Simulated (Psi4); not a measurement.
# PBE0/def2-TZVP (sweep point 3) run of AlHOF2 (SMILES [OH][Al]([F])[F]), part 2 of 2

Psi4 1.11. Earlier steps stand in the parts before.

## Step 3: The doublet cation

File job.py:

```python
import psi4

psi4.set_memory('1600 MB')
psi4.set_num_threads(1)
psi4.core.set_output_file('output.dat', False)

m = psi4.geometry("""
1 2
O      0.004500     1.227000     0.002400
Al     0.185700    -0.435200     0.092100
F      1.487400    -1.050600     0.862600
F     -0.897900    -1.471800    -0.566700
H     -0.729900     1.657100    -0.431800
units angstrom
symmetry c1
""")

psi4.set_options({
    'basis': 'def2-TZVP',
    'reference': 'uks',
    'puream': True,
    'scf_type': 'pk',
    'dft_radial_points': 99,
    'dft_spherical_points': 590,
    'maxiter': 150,
})

E = psi4.energy('pbe0', molecule=m)
print('E =', round(E, 9))
for k, v in sorted(psi4.core.scalar_variables().items()):
    print(f'{k:45s} {v:18.10f}')
```

Run with:

```console
$ python job.py
```

output.dat:

```text
=> Loading Basis Set <=

    Name: DEF2-TZVP
    Role: ORBITAL
    Keyword: BASIS

         ---------------------------------------------------------
                                   SCF
                              UKS Reference
                        1 Threads,   1525 MiB Core
         ---------------------------------------------------------

  ==> Geometry <==

    Molecular point group: c1
    Full point group: C1

    Geometry (in Angstrom), charge = 1, multiplicity = 2:

       Center              X                  Y                   Z               Mass
    ------------   -----------------  -----------------  -----------------  -----------------
         O           -0.185133939190     1.695011747312    -0.091644085742    15.994914619570
         AL          -0.003933939190     0.032811747312    -0.001944085742    26.981538530000
         F            1.297766060810    -0.582588252688     0.768555914258    18.998403162730
         F           -1.087533939190    -1.003788252688    -0.660744085742    18.998403162730
         H           -0.919533939190     2.125111747312    -0.525844085742     1.007825032230

  Running in c1 symmetry.

  Rotational constants: A =      0.22289  B =      0.22096  C =      0.11096 [cm^-1]
  Rotational constants: A =   6682.14406  B =   6624.29399  C =   3326.54664 [MHz]
  Nuclear repulsion =  160.477498767309982

  Charge       = 1
  Multiplicity = 2
  Electrons    = 39
  Nalpha       = 20
  Nbeta        = 19

  ==> Algorithm <==

  SCF Algorithm Type is PK.
  DIIS enabled.
  MOM disabled.
  Fractional occupation disabled.
  Guess Type is SAD.
  Energy threshold   = 1.00e-06
  Density threshold  = 1.00e-06
  Integral threshold = 1.00e-12

  ==> Primary Basis <==

  Basis Set: DEF2-TZVP
    Blend: DEF2-TZVP
    Number of shells: 50
    Number of basis functions: 136
    Number of Cartesian functions: 156
    Spherical Harmonics?: true
    Max angular momentum: 3

  ==> DFT Potential <==

   => LibXC <=

    Version 7.1.2

   => Composite Functional: PBE0 <=

    PBE0 Hyb-GGA Exchange-Correlation Functional

    Deriv               =              1
    GGA                 =           TRUE
    Meta                =          FALSE

    Exchange Hybrid     =           TRUE
    MP2 Hybrid          =          FALSE

   => Exchange Functionals <=

    0.7500   Perdew, Burke & Ernzerhof

   => Exact (HF) Exchange <=

    0.2500               HF

   => Correlation Functionals <=

    1.0000   Perdew, Burke & Ernzerhof

   => LibXC Density Thresholds  <==

    XC_HYB_GGA_XC_PBEH:  1.00E-15

   => Molecular Quadrature <=

    Radial Scheme          =       TREUTLER
    Pruning Scheme         =           NONE
    Nuclear Scheme         =       TREUTLER

    Blocking Scheme        =         OCTREE
    BS radius alpha        =              1
    Pruning alpha          =              1
    Radial Points          =             99
    Spherical Points       =            590
    Total Points           =         281178
    Total Blocks           =           2083
    Max Points             =            256
    Max Functions          =            131
    Weights Tolerance      =       1.00E-15

  ==> Integral Setup <==

  Using in-core PK algorithm.
   Calculation information:
      Number of atoms:                   5
      Number of AO shells:              50
      Number of primitives:             93
      Number of atomic orbitals:       156
      Number of basis functions:       136

      Integral cutoff                 1.00e-12
      Number of threads:                 1

  Performing in-core PK
  Using 86797172 doubles for integral storage.
  We computed 662012 shell quartets total.
  Whereas there are 813450 unique shell quartets.

  ==> DiskJK: Disk-Based J/K Matrices <==

    J tasked:                  Yes
    K tasked:                  Yes
    wK tasked:                  No
    Memory [MiB]:             1029
    Schwarz Cutoff:          1E-12

  Cached 14.3% of DFT collocation blocks in 0.109 [GiB].

  Minimum eigenvalue in the overlap matrix is 4.8787796646E-03.
  Reciprocal condition number of the overlap matrix is 9.2343734477E-04.
    Using symmetric orthogonalization.

  ==> Pre-Iterations <==

  SCF Guess: Superposition of Atomic Densities via on-the-fly atomic UHF (no occupation information).

   -------------------------
    Irrep   Nso     Nmo
   -------------------------
     A        136     136
   -------------------------
    Total     136     136
   -------------------------

  ==> Iterations <==

                        Total Energy        Delta E     RMS |[F,P]|

   @UKS iter SAD:  -516.94240421428356   -5.16942e+02   0.00000e+00
   @UKS iter   1:  -517.27663337877777   -3.34229e-01   5.14210e-03 DIIS/ADIIS
   @UKS iter   2:  -516.56892457205208    7.07709e-01   1.11644e-02 DIIS/ADIIS
   @UKS iter   3:  -517.35953203749989   -7.90607e-01   3.06396e-03 DIIS/ADIIS
   @UKS iter   4:  -517.42407639382714   -6.45444e-02   6.97532e-04 DIIS/ADIIS
   @UKS iter   5:  -517.42871489435981   -4.63850e-03   1.67273e-04 DIIS/ADIIS
   @UKS iter   6:  -517.42870485351671    1.00408e-05   2.32511e-04 DIIS/ADIIS
   @UKS iter   7:  -517.42899784205463   -2.92989e-04   9.12444e-05 DIIS
   @UKS iter   8:  -517.42907390922380   -7.60672e-05   2.43636e-05 DIIS
   @UKS iter   9:  -517.42908609210281   -1.21829e-05   2.01435e-05 DIIS
   @UKS iter  10:  -517.42909037981929   -4.28772e-06   5.51773e-06 DIIS
   @UKS iter  11:  -517.42909084503833   -4.65219e-07   2.10763e-06 DIIS
   @UKS iter  12:  -517.42909094127845   -9.62401e-08   1.18986e-06 DIIS
   @UKS iter  13:  -517.42909097840561   -3.71272e-08   2.49408e-07 DIIS
  Energy and wave function converged.

  ==> Post-Iterations <==

   Electrons on quadrature grid:
      Nalpha   =   20.0000008932 ; deviation = 8.932e-07
      Nbeta    =   19.0000006985 ; deviation = 6.985e-07
      Ntotal   =   39.0000015917 ; deviation = 1.592e-06

   @Spin Contamination Metric:   5.033379650E-03
   @S^2 Expected:                7.500000000E-01
   @S^2 Observed:                7.550333796E-01
   @S   Expected:                5.000000000E-01
   @S   Observed:                5.000000000E-01

    Orbital Energies [Eh]
    ---------------------

    Alpha Occupied:

       1A    -56.465586     2A    -24.979111     3A    -24.974946
       4A    -19.673677     5A     -4.496116     6A     -3.030471
       7A     -3.026052     8A     -3.022930     9A     -1.468882
      10A     -1.419510    11A     -1.410698    12A     -0.942434
      13A     -0.843275    14A     -0.795144    15A     -0.718437
      16A     -0.689038    17A     -0.670827    18A     -0.664234
      19A     -0.657582    20A     -0.643728

    Alpha Virtual:

      21A     -0.282906    22A     -0.223392    23A     -0.191578
      24A     -0.135133    25A     -0.083707    26A     -0.021382
      27A     -0.006677    28A      0.003679    29A      0.013668
      30A      0.015620    31A      0.035542    32A      0.076843
      33A      0.123226    34A      0.192994    35A      0.201664
      36A      0.216141    37A      0.268756    38A      0.334199
      39A      0.400489    40A      0.409336    41A      0.436171
      42A      0.439539    43A      0.445946    44A      0.498984
      45A      0.504018    46A      0.519016    47A      0.541372
      48A      0.561779    49A      0.609771    50A      0.622374
      51A      0.625613    52A      0.641550    53A      0.681798
      54A      0.716112    55A      0.746117    56A      0.797572
      57A      0.834378    58A      0.865485    59A      0.970109
      60A      1.012082    61A      1.247485    62A      1.386370
      63A      1.444268    64A      1.566225    65A      1.622233
      66A      1.738911    67A      1.751422    68A      1.791585
      69A      1.836958    70A      1.877472    71A      1.927193
      72A      1.934347    73A      1.995491    74A      2.071529
      75A      2.137642    76A      2.168498    77A      2.196644
      78A      2.267206    79A      2.273981    80A      2.363722
      81A      2.451445    82A      2.470900    83A      2.638049
      84A      2.944357    85A      3.065775    86A      3.089290
      87A      3.197589    88A      3.336591    89A      3.403640
      90A      3.448627    91A      3.536848    92A      3.787494
      93A      3.817664    94A      4.681290    95A      4.694409
      96A      4.697634    97A      4.739264    98A      4.972469
      99A      5.067278   100A      5.820300   101A      5.894944
     102A      6.061695   103A      6.079423   104A      6.324618
     105A      6.606989   106A      6.649247   107A      6.649614
     108A      6.655106   109A      6.660174   110A      6.660903
     111A      6.666240   112A      6.672899   113A      6.673616
     114A      6.677847   115A      6.679806   116A      6.686946
     117A      6.694518   118A      6.705217   119A      6.711838
     120A      7.563775   121A      8.082729   122A      8.124239
     123A      8.156404   124A      8.200579   125A      8.310986
     126A      8.329338   127A      8.333947   128A      8.430334
     129A      8.502026   130A      8.554326   131A      8.909657
     132A      9.515066   133A      9.556941   134A     43.041342
     135A     56.663901   136A     56.722089

    Beta Occupied:

       1A    -56.465812     2A    -24.976258     3A    -24.973176
       4A    -19.649555     5A     -4.496415     6A     -3.030939
       7A     -3.026372     8A     -3.023182     9A     -1.415454
      10A     -1.404973    11A     -1.395955    12A     -0.921783
      13A     -0.771805    14A     -0.715187    15A     -0.686689
      16A     -0.661930    17A     -0.656953    18A     -0.641391
      19A     -0.639480

    Beta Virtual:

      20A     -0.577285    21A     -0.278083    22A     -0.209093
      23A     -0.186833    24A     -0.134159    25A     -0.080466
      26A     -0.020507    27A     -0.003530    28A      0.004851
      29A      0.020263    30A      0.026741    31A      0.035709
      32A      0.078694    33A      0.124533    34A      0.197313
      35A      0.207483    36A      0.252046    37A      0.275604
      38A      0.340400    39A      0.404413    40A      0.410404
      41A      0.436363    42A      0.452390    43A      0.455084
      44A      0.504972    45A      0.508678    46A      0.519595
      47A      0.542233    48A      0.567391    49A      0.617351
      50A      0.626197    51A      0.628532    52A      0.641745
      53A      0.682794    54A      0.721412    55A      0.748187
      56A      0.800786    57A      0.838525    58A      0.866183
      59A      0.974767    60A      1.040547    61A      1.260340
      62A      1.390186    63A      1.479494    64A      1.607947
      65A      1.629073    66A      1.753796    67A      1.755608
      68A      1.792757    69A      1.854961    70A      1.881382
      71A      1.937039    72A      1.940006    73A      1.999520
      74A      2.078680    75A      2.145661    76A      2.170339
      77A      2.202174    78A      2.279825    79A      2.365245
      80A      2.368831    81A      2.465590    82A      2.477199
      83A      2.649246    84A      2.969711    85A      3.074761
      86A      3.097984    87A      3.199967    88A      3.338985
      89A      3.409679    90A      3.469302    91A      3.538609
      92A      3.791397    93A      3.821179    94A      4.726440
      95A      4.754190    96A      4.767940    97A      4.792029
      98A      5.031805    99A      5.075364   100A      5.880234
     101A      5.981830   102A      6.136529   103A      6.147282
     104A      6.351512   105A      6.624496   106A      6.652061
     107A      6.654593   108A      6.659394   109A      6.664661
     110A      6.666055   111A      6.671775   112A      6.678131
     113A      6.678187   114A      6.681649   115A      6.682846
     116A      6.689534   117A      6.698823   118A      6.709325
     119A      6.717115   120A      7.564100   121A      8.090573
     122A      8.131762   123A      8.164064   124A      8.208373
     125A      8.318807   126A      8.331390   127A      8.341395
     128A      8.433513   129A      8.504520   130A      8.555662
     131A      8.909244   132A      9.515461   133A      9.557002
     134A     43.064607   135A     56.666109   136A     56.724034

    Final Occupation by Irrep:
              A
    DOCC [    19 ]
    SOCC [     1 ]
    NA   [    20 ]
    NB   [    19 ]

  @UKS Final Energy:  -517.42909097840561

   => Energetics <=

    Nuclear Repulsion Energy =            160.4774987673099815
    One-Electron Energy =               -1029.8174660881263662
    Two-Electron Energy =                 388.2611345525515389
    DFT Exchange-Correlation Energy =     -36.3502582101407441
    Empirical Dispersion Energy =           0.0000000000000000
    VV10 Nonlocal Energy =                  0.0000000000000000
    Total Energy =                       -517.4290909784056112

  UHF NO Occupations:
  HONO-2 :   18  A 1.9993162
  HONO-1 :   19  A 1.9985515
  HONO-0 :   20  A 1.0000000
  LUNO+0 :   21  A 0.0014485
  LUNO+1 :   22  A 0.0006838
  LUNO+2 :   23  A 0.0001786
  LUNO+3 :   24  A 0.0001375

Computation Completed

Properties will be evaluated at   0.000000,   0.000000,   0.000000 [a0]

Properties computed using the SCF density matrix

 Multipole Moments:

 ------------------------------------------------------------------------------------
     Multipole            Electronic (a.u.)      Nuclear  (a.u.)        Total (a.u.)
 ------------------------------------------------------------------------------------

 L = 1.  Multiply by 2.5417464519 to convert [e a0] to [Debye]
 Dipole X            :          0.2313980           -1.0575995           -0.8262016
 Dipole Y            :         -0.9273196            3.4664567            2.5391371
 Dipole Z            :          0.1279494           -0.5933049           -0.4653555
 Magnitude           :                                                    2.7104210

 ------------------------------------------------------------------------------------

	total time  =         21 seconds =       0.35 minutes
```

On the terminal:

```text
E = -517.429090978
CURRENT ENERGY                                   -517.4290909784
CURRENT REFERENCE ENERGY                         -517.4290909784
DD SOLVATION ENERGY                                 0.0000000000
DFT FUNCTIONAL TOTAL ENERGY                      -517.4290909784
DFT TOTAL ENERGY                                 -517.4290909784
DFT VV10 ENERGY                                     0.0000000000
DFT XC ENERGY                                     -36.3502582101
GRID ELECTRONS ALPHA                               20.0000008932
GRID ELECTRONS BETA                                19.0000006985
GRID ELECTRONS TOTAL                               39.0000015917
NUCLEAR REPULSION ENERGY                          160.4774987673
ONE-ELECTRON ENERGY                             -1029.8174660881
PCM POLARIZATION ENERGY                             0.0000000000
PE ENERGY                                           0.0000000000
SCF ITERATION ENERGY                             -517.4290909784
SCF ITERATIONS                                     13.0000000000
SCF TOTAL ENERGY                                 -517.4290909784
TWO-ELECTRON ENERGY                               388.2611345526
XC GRID RADIAL POINTS                              99.0000000000
XC GRID SPHERICAL POINTS                          590.0000000000
XC GRID TOTAL POINTS                           281178.0000000000
```

Wall time 23 s (1 thread of AMD EPYC 9R45 (Zen 5), shared host); peak memory 0.99 GiB.

## Step 4: What came out

What follows sums up all 2 parts.

Level: PBE0/def2-TZVP (sweep point 3).

| quantity | value |
| --- | --- |
| singlet AlHOF2: total energy | -517.90213 Eh |
| singlet AlHOF2: dipole moment | 1.99 D |
| singlet AlHOF2: HOMO energy | -9.94 eV |
| singlet AlHOF2: LUMO energy | -1.08 eV |
| singlet AlHOF2: HOMO–LUMO gap | 8.85 eV |
| doublet cation: total energy | -517.42909 Eh |
| doublet cation: HOMO energy (highest over α and β) | -17.40 eV |
| doublet cation: LUMO energy (lowest over α and β) | -15.71 eV |
| doublet cation: ⟨S²⟩ | 0.755 |
| vertical ionisation energy (to the doublet cation) | 12.872 eV |

In words: The vertical ionisation energy comes to 12.87 eV (1242 kJ/mol). −ε(HOMO) before ionisation, 9.94 eV, is 2.93 eV below this ionisation energy.
